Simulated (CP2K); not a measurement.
# SiClOF2 (SMILES [O][Si](F)(F)Cl): GFN1-xTB

Aim: the vertical doublet–quartet gap of SiClOF2 at GFN1-xTB, from 2 runs. 

Program for the calculation: CP2K 2026.2.

13 further runs of the same task are left out: 11 that didn't finish, 2 set aside as unsound or not needed.

**1. The molecule**

SiClOF2 has 5 atoms, charge 0, and is taken as a doublet. SMILES: `[O][Si](F)(F)Cl`. The shape is that of a PBE0-D4/def2-TZVP optimisation.

Bond lengths: O1–Si2 1.641 Å, Si2–F3 1.569 Å, Si2–F4 1.569 Å, Si2–Cl5 2.005 Å. Angles: O1–Si2–F3 112.3°, O1–Si2–F4 112.3°, O1–Si2–Cl5 102.8°, F3–Si2–F4 106.3°, F3–Si2–Cl5 111.7°, F4–Si2–Cl5 111.7°.

**2. The energy at GFN1-xTB**

calc.inp

```
&GLOBAL
 PROJECT_NAME calc
 RUN_TYPE ENERGY
 PRINT_LEVEL MEDIUM
&END GLOBAL

&FORCE_EVAL
 METHOD QUICKSTEP
 &DFT
  CHARGE 0
  MULTIPLICITY 2
  UNRESTRICTED_KOHN_SHAM T
  ! Quickstep
  &QS
   METHOD XTB
   EPS_DEFAULT 1.0E-10
   &XTB
    GFN_TYPE 1
    CHECK_ATOMIC_CHARGES F
   &END XTB
  &END QS
  &POISSON
   PERIODIC NONE
   POISSON_SOLVER ANALYTIC
  &END POISSON
  ! SCF settings
  &SCF
   SCF_GUESS ATOMIC
   EPS_SCF 1.0E-06
   MAX_SCF 40
   &OT ON
    MINIMIZER CG
    PRECONDITIONER FULL_SINGLE_INVERSE
   &END OT
   &OUTER_SCF
    EPS_SCF 1.0E-06
    MAX_SCF 10
   &END OUTER_SCF
  &END SCF
  &PRINT
   &MOMENTS
    PERIODIC F
    REFERENCE COM
    MAX_MOMENT 1
   &END MOMENTS
   &MO_CUBES
    NLUMO 3
    NHOMO -1
    WRITE_CUBE F
   &END MO_CUBES
   &HIRSHFELD OFF
   &END HIRSHFELD
  &END PRINT
 &END DFT
 &SUBSYS
  &CELL
   ABC [angstrom] 18.6 18.9 18.4
   PERIODIC NONE
  &END CELL
  &COORD
   SCALED T
   O    0.47653763   0.50534392   0.56427174
   Si   0.48966129   0.49788889   0.47640217
   F    0.46570430   0.42375661   0.44660326
   F    0.57088172   0.50670370   0.45523370
   Cl   0.42911828   0.57624339   0.43572826
  &END COORD
 &END SUBSYS
&END FORCE_EVAL
```

Launch:

```bash
$ OMP_NUM_THREADS=1 cp2k.psmp calc.inp > calc.out
```

Standard output:

```text
CP2K| version string:                                       CP2K version 2026.2
[...]
 GLOBAL| Method name                                                        CP2K
[...]
 GLOBAL| Run type                                                         ENERGY
[...]
                             - Atoms:                                          5
[...]
                             - Spherical basis functions:                     30
[...]
 Number of electrons:                                                         16
[...]
     1 OT CG       0.80E-01    0.0     0.11242271       -20.7615433564 -2.08E+01
[...]
    32 OT CG       0.14E+00    0.0     0.00000094       -21.2459376535 -1.42E-10
  *** SCF run converged in    32 steps ***
[...]
 TB_DIPOLE| Moment [Debye]         -1.85354468       2.60448767      -2.86925075
 TB_DIPOLE| Derivative [a.u.]       0.00000000       0.00000000       0.00000000
[...]
 ENERGY| Total FORCE_EVAL ( QS ) energy [hartree]            -21.245937653496096
[...]
```

It took 0.97 s on 1 thread of Arm Neoverse V1, shared host.

**3. The quartet**

qs.inp

```
&GLOBAL
 PROJECT_NAME qs
 RUN_TYPE ENERGY
 PRINT_LEVEL MEDIUM
&END GLOBAL
&FORCE_EVAL
 METHOD Quickstep
 &DFT
  CHARGE 0
  MULTIPLICITY 4
  SPIN_POLARIZED T
  # Quickstep
  &QS
   METHOD XTB
   EPS_DEFAULT 1.0E-10
   &XTB
    GFN_TYPE 1
    CHECK_ATOMIC_CHARGES F
   &END XTB
  &END QS
  &POISSON
   PERIODIC NONE
   POISSON_SOLVER ANALYTIC
  &END POISSON
  &SCF
   SCF_GUESS ATOMIC
   EPS_SCF 1.0E-06
   MAX_SCF 40
   &OT ON
    MINIMIZER CG
    PRECONDITIONER FULL_SINGLE_INVERSE
   &END OT
   &OUTER_SCF
    EPS_SCF 1.0E-06
    MAX_SCF 10
   &END OUTER_SCF
  &END SCF
  # extra output
  &PRINT
   &MOMENTS
    PERIODIC F
    REFERENCE COM
    MAX_MOMENT 1
   &END MOMENTS
   &MO_CUBES
    NLUMO 3
    NHOMO -1
    WRITE_CUBE F
   &END MO_CUBES
   &HIRSHFELD OFF
   &END HIRSHFELD
  &END PRINT
 &END DFT
 &SUBSYS
  # box in angstrom
  &CELL
   ABC [angstrom] 18.6 18.9 18.4
   PERIODIC NONE
  &END CELL
  &COORD
   SCALED T
   O    0.47653763   0.50534392   0.56427174
   Si   0.48966129   0.49788889   0.47640217
   F    0.46570430   0.42375661   0.44660326
   F    0.57088172   0.50670370   0.45523370
   Cl   0.42911828   0.57624339   0.43572826
  &END COORD
 &END SUBSYS
&END FORCE_EVAL
```

Launch:

```bash
$ OMP_NUM_THREADS=1 cp2k.psmp -i qs.inp > qs.out 2>&1
```

Standard output:

```text
CP2K| version string:                                       CP2K version 2026.2
[...]
 GLOBAL| Method name                                                        CP2K
[...]
 GLOBAL| Run type                                                         ENERGY
[...]
                             - Atoms:                                          5
[...]
                             - Spherical basis functions:                     30
[...]
 Number of electrons:                                                         17
[...]
     1 OT CG       0.80E-01    0.0     0.07190627       -20.4092972652 -2.04E+01
[...]
     6 OT CG       0.19E+00    0.0     0.00000089       -20.8933468061 -9.18E-11
  *** SCF run converged in     6 steps ***
[...]
 TB_DIPOLE| Moment [Debye]         -2.50692243       3.45639425      -3.23430601
 TB_DIPOLE| Derivative [a.u.]       0.00000000       0.00000000       0.00000000
[...]
 ENERGY| Total FORCE_EVAL ( QS ) energy [hartree]            -20.893346806084811
[...]
```

Wall time 1.2 s (1 thread of Arm Neoverse V1, shared host).

**4. What came out**

Level: GFN1-xTB.

| quantity | value |
| --- | --- |
| doublet: total energy | -21.24594 Eh |
| doublet: dipole moment (from atomic charges alone) | 4.30 D |
| doublet: HOMO energy (highest over α and β) | -13.34 eV |
| doublet: dispersion energy | -3.79 kJ/mol |
| quartet: total energy | -20.89335 Eh |
| quartet: dipole moment (from atomic charges alone) | 5.36 D |
| quartet: HOMO energy (highest over α and β) | -3.30 eV |
| quartet: dispersion energy | -3.79 kJ/mol |
| vertical energy of the quartet above the doublet | 9.594 eV |

The method runs without spin polarisation, so open shells lack the exchange term that lowers high spin: such gaps come out too high and can have the wrong sign. At this shape the quartet lies 9.59 eV (221 kcal/mol) above the doublet. The dipole (doublet) comes from point charges on the atoms alone, without atomic dipoles, so it is partial. The dipole (quartet) comes from point charges on the atoms alone, without atomic dipoles, so it is partial.
